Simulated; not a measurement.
# SiCNCl2 (SMILES N#C[Si](Cl)Cl) at UHF/3-21G

Aim: the electronic atomisation energy of SiCNCl2 at UHF/3-21G, from 5 runs. 

Program for the calculation: unnamed code.

53 further runs of the same task are left out: 53 set aside as unsound or not needed.

## 1. The structure to begin with

The species is SiCNCl2 (5 atoms), meant as a doublet with charge 0. SMILES: `N#C[Si](Cl)Cl`. The coordinates come from a PBE0-D4/def2-TZVP relaxation.

Bond lengths: N1–C2 1.153 Å, C2–Si3 1.837 Å, Si3–Cl4 2.030 Å, Si3–Cl5 2.030 Å. Angles: N1–C2–Si3 173.8°, C2–Si3–Cl4 108.0°, C2–Si3–Cl5 108.0°, Cl4–Si3–Cl5 112.0°.

## 2. The energy at UHF/3-21G

File in.yaml:

```yaml
crystal:
  periodic: [false, false, false]
  atoms:
    - symbol: "N"
      position_ang: [1.201600, -1.321300, 1.493500]
    - symbol: C
      position_ang: [0.679800, -0.711000, 0.665600]
    - symbol: Si
      position_ang: [-0.019800, 0.182100, -0.779800]
    - symbol: Cl
      position_ang: [-1.952900, -0.397300, -0.997900]
    - symbol: Cl
      position_ang: [0.141100, 2.173800, -0.422800]
basis:
  gaussian:
    orbitals: 3-21G.json
output: {orbitals: {seedname: orbitals}}
accuracy: high
total_charge: 0
magnetization:
  spin_polarized: true
  initial_magnetization: 1
hamiltonian:
  xc: hf
```

The basis set 3-21G is read from a file made from the Basis Set Exchange's data (not shown).

Run with:

```console
dft run in.yaml --threads 1 --pin off --max-ram 3480MiB --events-out events.jsonl --progress --plain --runs-dir runs
```

Output:

```text
Warning: RAYON_NUM_THREADS=1 ignored (pool sized by the plan → 1); use --threads N
Functional definition: HF
  name "HF"
  exchange = exact_x
  correlation = 0
1279 factors; integrals over basis functions are off by at most 3.2e-9 eV
mean field evaluation 1: about -35203.3669 eV, gradient 2.2e1 eV
mean field evaluation 2: about -35203.6736 eV, gradient 2.2e1 eV
mean field evaluation 4: about -35206.8726 eV, gradient 2.7e0 eV
mean field evaluation 8: about -35206.9837 eV, gradient 2.3e-1 eV
mean field evaluation 16: about -35206.9945 eV, gradient 2.4e-4 eV
mean field evaluation 32: about -35206.9501 eV, gradient 6.2e-1 eV
mean field evaluation 64: about -35206.8729 eV, gradient 6.9e-1 eV
mean field -35206.99454715 eV, -1293.8331854499 hartree, gradient 2.8e-8 eV, S^2 0.804632; 0 other end points of the search recorded, 0 dependent functions left out
reference -35206.99454715 eV, -1293.8331854499 hartree; 31, 30 occupied and 26, 27 virtual orbitals, 1279 factors
Total energy: -35206.99454715 eV, -1293.8331854499 hartree
```

Wall time 1.5 s (1 thread of AMD EPYC 9R45 (Zen 5), shared host); peak memory 0.22 GiB.

## 3. The C atom at the same level

File job.yaml:

```yaml
crystal:
  periodic: [false, false, false]
  atoms:
    - symbol: C
      position_ang: [0.000000, 0.000000, 0.000000]
basis:
  gaussian:
    orbitals: 3-21G.json
magnetization:
  spin_polarized: true
  initial_magnetization: 2
hamiltonian:
  xc: hf
accuracy: high
```

The basis set 3-21G is read from a file made from the Basis Set Exchange's data (not shown).

Run the same way, it converges to -37.48107 Eh (log not shown).

## 4. The Cl atom

File input.yaml:

```yaml
crystal:
  periodic: [false, false, false]
  atoms:
    - {symbol: Cl, position_ang: [0.000000, 0.000000, 0.000000]}
basis:
  gaussian:
    orbitals: 3-21G.json
magnetization:
  spin_polarized: true
  initial_magnetization: 1
hamiltonian:
  xc: hf
accuracy: high
```

The basis set 3-21G is read from a file made from the Basis Set Exchange's data (not shown).

Run the same way, it converges to -457.27655 Eh (log not shown).

## 5. The N atom, same level

File job.yaml:

```yaml
crystal:
  periodic: [false, false, false]
  atoms:
    - {symbol: "N", position_ang: [0.000000, 0.000000, 0.000000]}
basis:
  gaussian: {orbitals: 3-21G.json}
magnetization: {spin_polarized: true, initial_magnetization: 3}
hamiltonian: {xc: hf}
accuracy: high
```

The basis set 3-21G is read from a file made from the Basis Set Exchange's data (not shown).

Run with:

```console
dft run job.yaml --threads 1 --pin off --max-ram 3480MiB --events-out events.jsonl --progress --plain --runs-dir runs
```

Output:

```text
Warning: RAYON_NUM_THREADS=1 ignored (pool sized by the plan → 1); use --threads N
[... 4 set-up lines as earlier in the session ...]
42 factors; integrals over basis functions are off by at most 1.2e-8 eV
mean field evaluation 1: about -1472.2003 eV, gradient 4.6e0 eV
mean field evaluation 2: about -1472.2017 eV, gradient 4.6e0 eV
mean field evaluation 4: about -1472.2826 eV, gradient 9.3e-2 eV
mean field evaluation 8: about -1472.2827 eV, gradient 6.7e-6 eV
mean field -1472.28267610 eV, -54.1053903978 hartree, gradient 2.8e-8 eV, S^2 3.751604; 0 other end points of the search recorded, 0 dependent functions left out
reference -1472.28267610 eV, -54.1053903978 hartree; 5, 2 occupied and 4, 7 virtual orbitals, 42 factors
Total energy: -1472.28267610 eV, -54.1053903978 hartree
```

Wall time 0.04 s (1 thread of AMD EPYC 9R45 (Zen 5), shared host).

## 6. The Si atom, same level

File molecule.yaml:

```yaml
crystal:
  periodic: [false, false, false]
  atoms:
    - symbol: Si
      position_ang: [0.000000, 0.000000, 0.000000]
basis:
  gaussian:
    orbitals: 3-21G.json
magnetization:
  spin_polarized: true
  initial_magnetization: 2
hamiltonian:
  xc: hf
accuracy: high
```

The basis set 3-21G is read from a file made from the Basis Set Exchange's data (not shown).

Run the same way, it converges to -287.34443 Eh (log not shown).

## 7. What came out

At UHF/3-21G:

| quantity | value |
| --- | --- |
| molecule: total energy | -1293.83319 Eh |
| molecule: HOMO energy (highest over α and β) | -10.89 eV |
| molecule: LUMO energy (lowest over α and β) | -0.80 eV |
| molecule: ⟨S²⟩ | 0.805 |
| C atom: total energy | -37.48107 Eh |
| C atom: ⟨S²⟩ | 2.001 |
| Cl atom: total energy | -457.27655 Eh |
| Cl atom: ⟨S²⟩ | 0.750 |
| N atom: total energy | -54.10539 Eh |
| N atom: ⟨S²⟩ | 3.752 |
| Si atom: total energy | -287.34443 Eh |
| Si atom: ⟨S²⟩ | 2.000 |
| electronic atomisation energy | 9.502 eV |

In words: Taking the molecule apart into free atoms costs 9.50 eV (917 kJ/mol), before zero-point energy and without spin-orbit coupling. Hartree–Fock lacks the correlation of the bonding pairs, which as a rule makes this value much too low; in minimal bases other errors can mask that. The basis has no polarisation functions, which makes bonds too weak.
